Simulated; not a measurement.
**C₂H₆GaN: geometry optimisation**

Aim: relax C₂H₆GaN at this level.

Program: an electronic-structure code. Level of theory: RKS PBE0-D4/def2-SVP. These are calculated values, not measurements.

## 1. Starting geometry

SMILES `[CH2]1N[CH2][GaH]1`, 10 atoms, charge 0, spin multiplicity 1.

Atoms are counted from 1 here; the program's logs count them from 0.

Bond lengths: C1–N2 1.472 Å, C1–Ga4 2.016 Å, C1–H5 1.112 Å, C1–H6 1.123 Å, N2–C3 1.472 Å, N2–H7 1.029 Å, C3–Ga4 2.016 Å, C3–H8 1.112 Å, C3–H9 1.123 Å, Ga4–H10 1.579 Å. Angles: N2–C1–Ga4 86.3°, N2–C1–H5 114.4°, N2–C1–H6 115.6°, Ga4–C1–H5 121.4°, Ga4–C1–H6 110.9°, H5–C1–H6 107.5°, C1–N2–C3 108.9°, C1–N2–H7 113.9°, C3–N2–H7 113.9°, N2–C3–Ga4 86.3°, N2–C3–H8 114.4°, N2–C3–H9 115.6°, Ga4–C3–H8 121.4°, Ga4–C3–H9 110.9°, H8–C3–H9 107.5°, C1–Ga4–C3 72.9°, C1–Ga4–H10 143.6°, C3–Ga4–H10 143.6°.

Geometry (Å):

```
atom     x (Å)     y (Å)     z (Å)
  C1  -0.38654   1.11084  -0.25005
  N2  -0.59035   0.11891   0.81799
  C3   0.28272  -1.03885   0.56597
 Ga4   0.33840  -0.41506  -1.35042
  H5  -1.30777   1.65637  -0.55192
  H6   0.40977   1.87773  -0.05345
  H7  -0.50645   0.50564   1.76795
  H8  -0.16343  -2.01937   0.84336
  H9   1.30197  -0.98809   1.03439
 H10   0.70487  -0.85913  -2.82081
```

## 2. Relaxation

File input.yaml:

```yaml
crystal:
  periodic: [false, false, false]
  atoms:
    - { symbol: C, position_ang: [-0.386536, 1.110844, -0.250051] }
    - { symbol: "N", position_ang: [-0.590351, 0.11891, 0.817987] }
    - { symbol: C, position_ang: [0.282721, -1.038852, 0.565969] }
    - { symbol: Ga, position_ang: [0.338397, -0.415063, -1.350423] }
    - { symbol: H, position_ang: [-1.307773, 1.656371, -0.551924] }
    - { symbol: H, position_ang: [0.409774, 1.87773, -0.053452] }
    - { symbol: H, position_ang: [-0.506445, 0.505642, 1.767949] }
    - { symbol: H, position_ang: [-0.163431, -2.019367, 0.843362] }
    - { symbol: H, position_ang: [1.301973, -0.988089, 1.034394] }
    - { symbol: H, position_ang: [0.70487, -0.859125, -2.820812] }
basis:
  gaussian: { orbitals: def2-SVP }
hamiltonian:
  xc: pbe0
  dispersion: d4
output:
  forces: true
relax:
  f_tol: 0.003
  max_steps: 120
```

On the command line:

```
$ dft run input.yaml --threads 1 --pin off --max-ram 2560MiB --backend cpu --events-out ev --progress --plain --runs-dir out
```

What it wrote:

```text
Warning: RAYON_NUM_THREADS=1 ignored (pool sized by the plan → 1); use --threads N
The last accepted step is kept in <dir> (removed where the run ends without a failure and the disk answers)
Engine: dft, aarch64-unknown-linux-gnu
Functional definition: PBE0
  parameter a = 0.25
  parameter kappa = 0.804
  parameter beta = 0.06672455060314922
  exchange = (1 - a)*pbe_x(kappa = kappa, mu = beta*pi^2/3) + a*exact_x
  correlation = pbe_c(beta = beta)
1157 factors; integrals over basis functions are off by at most 4.0e-4 eV
mean field evaluation 1: about -56009.3619 eV, gradient 5.8e1 eV
mean field evaluation 2: about -55953.1148 eV, gradient 1.3e2 eV
mean field evaluation 4: about -56017.1617 eV, gradient 8.3e0 eV
mean field evaluation 8: about -56017.4526 eV, gradient 5.6e-1 eV
mean field evaluation 16: about -56017.4532 eV, gradient 1.3e-5 eV
mean field -56017.45323227 eV, -2058.6034362925 hartree, gradient 1.3e-5 eV, S^2 0.000000; 0 other end points of the search recorded, 0 dependent functions left out
the calculation of the forces begins
reference -56017.45326107 eV, -2058.6034373509 hartree; 28, 28 occupied and 76, 76 virtual orbitals, 1157 factors
relax step   1: F+E_penalty+E_count = -56017.61887974 eV  Δ(F+E_penalty+E_count) = +0.000e0 eV  max|allowed force component| = 3.964e-1 eV/Å  Δτ_max = 0.0000 Å  (28 SCF iters, accepted)
these checks for a lower state are left out or cut short: starts, cluster_reference, orbital_swaps, neighbouring_geometries, increment
1157 factors; integrals over basis functions are off by at most 3.8e-4 eV
mean field -56017.46875240 eV, -2058.6040066468 hartree, gradient 6.6e-6 eV, S^2 0.000000; 0 other end points of the search recorded, 0 dependent functions left out
the calculation of the forces begins
reference -56017.46878117 eV, -2058.6040077038 hartree; 28, 28 occupied and 76, 76 virtual orbitals, 1157 factors
relax step   2: F+E_penalty+E_count = -56017.63472060 eV  Δ(F+E_penalty+E_count) = -1.584e-2 eV  max|allowed force component| = 1.139e-1 eV/Å  Δτ_max = 0.0155 Å  (29 SCF iters, accepted)
these checks for a lower state are left out or cut short: starts, cluster_reference, orbital_swaps, neighbouring_geometries, increment
1157 factors; integrals over basis functions are off by at most 3.7e-4 eV
mean field -56017.47027306 eV, -2058.6040625300 hartree, gradient 6.4e-6 eV, S^2 0.000000; 0 other end points of the search recorded, 0 dependent functions left out
the calculation of the forces begins
reference -56017.47030181 eV, -2058.6040635864 hartree; 28, 28 occupied and 76, 76 virtual orbitals, 1157 factors
relax step   3: F+E_penalty+E_count = -56017.63640679 eV  Δ(F+E_penalty+E_count) = -1.686e-3 eV  max|allowed force component| = 4.126e-2 eV/Å  Δτ_max = 0.0117 Å  (30 SCF iters, accepted)
these checks for a lower state are left out or cut short: starts, cluster_reference, orbital_swaps, neighbouring_geometries, increment
1157 factors; integrals over basis functions are off by at most 3.7e-4 eV
mean field evaluation 32: about -56017.4508 eV, gradient 2.4e-1 eV
mean field -56017.47041192 eV, -2058.6040676327 hartree, gradient 2.2e-5 eV, S^2 0.000000; 0 other end points of the search recorded, 0 dependent functions left out
the calculation of the forces begins
reference -56017.47044066 eV, -2058.6040686890 hartree; 28, 28 occupied and 76, 76 virtual orbitals, 1157 factors
relax step   4: F+E_penalty+E_count = -56017.63653808 eV  Δ(F+E_penalty+E_count) = -1.313e-4 eV  max|allowed force component| = 2.026e-2 eV/Å  Δτ_max = 0.0038 Å  (24 SCF iters, accepted)
these checks for a lower state are left out or cut short: starts, cluster_reference, orbital_swaps, neighbouring_geometries, increment
1157 factors; integrals over basis functions are off by at most 3.7e-4 eV
mean field -56017.47051852 eV, -2058.6040715503 hartree, gradient 1.7e-5 eV, S^2 0.000000; 0 other end points of the search recorded, 0 dependent functions left out
the calculation of the forces begins
reference -56017.47054726 eV, -2058.6040726066 hartree; 28, 28 occupied and 76, 76 virtual orbitals, 1157 factors
relax step   5: F+E_penalty+E_count = -56017.63663434 eV  Δ(F+E_penalty+E_count) = -9.626e-5 eV  max|allowed force component| = 4.824e-3 eV/Å  Δτ_max = 0.0078 Å  (24 SCF iters, accepted)
these checks for a lower state are left out or cut short: starts, cluster_reference, orbital_swaps, neighbouring_geometries, increment
1157 factors; integrals over basis functions are off by at most 3.7e-4 eV
mean field -56017.47052498 eV, -2058.6040717879 hartree, gradient 7.2e-5 eV, S^2 0.000000; 0 other end points of the search recorded, 0 dependent functions left out
the calculation of the forces begins
reference -56017.47055373 eV, -2058.6040728442 hartree; 28, 28 occupied and 76, 76 virtual orbitals, 1157 factors
relax step   6: F+E_penalty+E_count = -56017.63664476 eV  Δ(F+E_penalty+E_count) = -1.042e-5 eV  max|allowed force component| = 3.447e-3 eV/Å  Δτ_max = 0.0035 Å  (21 SCF iters, accepted)
these checks for a lower state are left out or cut short: starts, cluster_reference, orbital_swaps, neighbouring_geometries, increment
1157 factors; integrals over basis functions are off by at most 3.7e-4 eV
mean field -56017.47052543 eV, -2058.6040718043 hartree, gradient 3.4e-5 eV, S^2 0.000000; 0 other end points of the search recorded, 0 dependent functions left out
the calculation of the forces begins
reference -56017.47055418 eV, -2058.6040728607 hartree; 28, 28 occupied and 76, 76 virtual orbitals, 1157 factors
relax step   7: F+E_penalty+E_count = -56017.63664813 eV  Δ(F+E_penalty+E_count) = -3.372e-6 eV  max|allowed force component| = 1.206e-3 eV/Å  Δτ_max = 0.0021 Å  (20 SCF iters, accepted)
1157 factors; integrals over basis functions are off by at most 3.7e-4 eV
mean field evaluation 64: about -56017.4705 eV, gradient 7.1e-3 eV
mean field -56017.47052543 eV, -2058.6040718043 hartree, gradient 3.4e-5 eV, S^2 0.000000; 1 other end points of the search recorded, 0 dependent functions left out
the calculation of the forces begins
reference -56017.47055418 eV, -2058.6040728607 hartree; 28, 28 occupied and 76, 76 virtual orbitals, 1157 factors
Total energy: -56017.63667687 eV, -2058.6101777572 hartree
Atom 0 at    -0.375841     1.106131    -0.252415 Å, force    -0.000045    -0.000155    -0.000836 eV/Å
Atom 1 at    -0.578134     0.118571     0.807074 Å, force    -0.001155    -0.000661    -0.000792 eV/Å
Atom 2 at     0.289824    -1.032054     0.559227 Å, force     0.000044    -0.000439    -0.000728 eV/Å
Atom 3 at     0.338804    -0.411103    -1.340316 Å, force    -0.001206    -0.000121     0.000671 eV/Å
Atom 4 at    -1.292774     1.643964    -0.549015 Å, force     0.000791    -0.000080     0.000173 eV/Å
Atom 5 at     0.407905     1.868242    -0.044376 Å, force     0.000217    -0.000253     0.000634 eV/Å
Atom 6 at    -0.524332     0.494119     1.752290 Å, force     0.000433     0.000542     0.001073 eV/Å
Atom 7 at    -0.157555    -2.002476     0.835153 Å, force     0.000595     0.000552    -0.000067 eV/Å
Atom 8 at     1.293898    -0.977658     1.035912 Å, force    -0.000065     0.000651     0.000291 eV/Å
Atom 9 at     0.681403    -0.858735    -2.800535 Å, force     0.000392    -0.000037    -0.000418 eV/Å
Dipole moment:     0.198800     0.049052    -0.033823 e Å
```

Run time: 42 s. Hardware: 1 thread of Arm Neoverse V2, shared host; peak memory 0.23 GiB.

Step by step:

```
step  energy from step 1 (eV)  largest force component (eV/Å)
   1                   0.0000                          0.3964
   2                  -0.0158                          0.1139
   3                  -0.0175                          0.0413
   4                  -0.0177                          0.0203
   5                  -0.0178                          0.0048
   6                  -0.0178                          0.0034
   7                  -0.0178                          0.0012
```

Bonds that changed most:

```
   bond  before (Å)  after (Å)  change (Å)
 C3–Ga4       2.016      1.999      -0.017
 C1–Ga4       2.016      1.999      -0.017
Ga4–H10       1.579      1.565      -0.014
  N2–H7       1.029      1.019      -0.011
  C1–H6       1.123      1.113      -0.010
  C3–H9       1.123      1.113      -0.010
  N2–C3       1.472      1.462      -0.009
  C1–N2       1.472      1.462      -0.009
```

## 3. Results

| quantity | value |
| --- | --- |
| energy gained | 0.0178 eV |
| root mean square move | 0.019 Å |
| dipole moment | 1.00 D |

In words: Bond lengths: C1–N2 1.462 Å, C1–Ga4 1.999 Å, C1–H5 1.104 Å, C1–H6 1.113 Å, N2–C3 1.462 Å, N2–H7 1.019 Å, C3–Ga4 1.999 Å, C3–H8 1.104 Å, C3–H9 1.113 Å, Ga4–H10 1.565 Å. Angles: N2–C1–Ga4 86.1°, N2–C1–H5 114.1°, N2–C1–H6 115.1°, Ga4–C1–H5 121.4°, Ga4–C1–H6 111.7°, H5–C1–H6 107.6°, C1–N2–C3 109.1°, C1–N2–H7 114.6°, C3–N2–H7 114.6°, N2–C3–Ga4 86.1°, N2–C3–H8 114.1°, N2–C3–H9 115.1°, Ga4–C3–H8 121.4°, Ga4–C3–H9 111.7°, H8–C3–H9 107.6°, C1–Ga4–C3 73.1°, C1–Ga4–H10 143.4°, C3–Ga4–H10 143.4°. No frequencies were computed here.
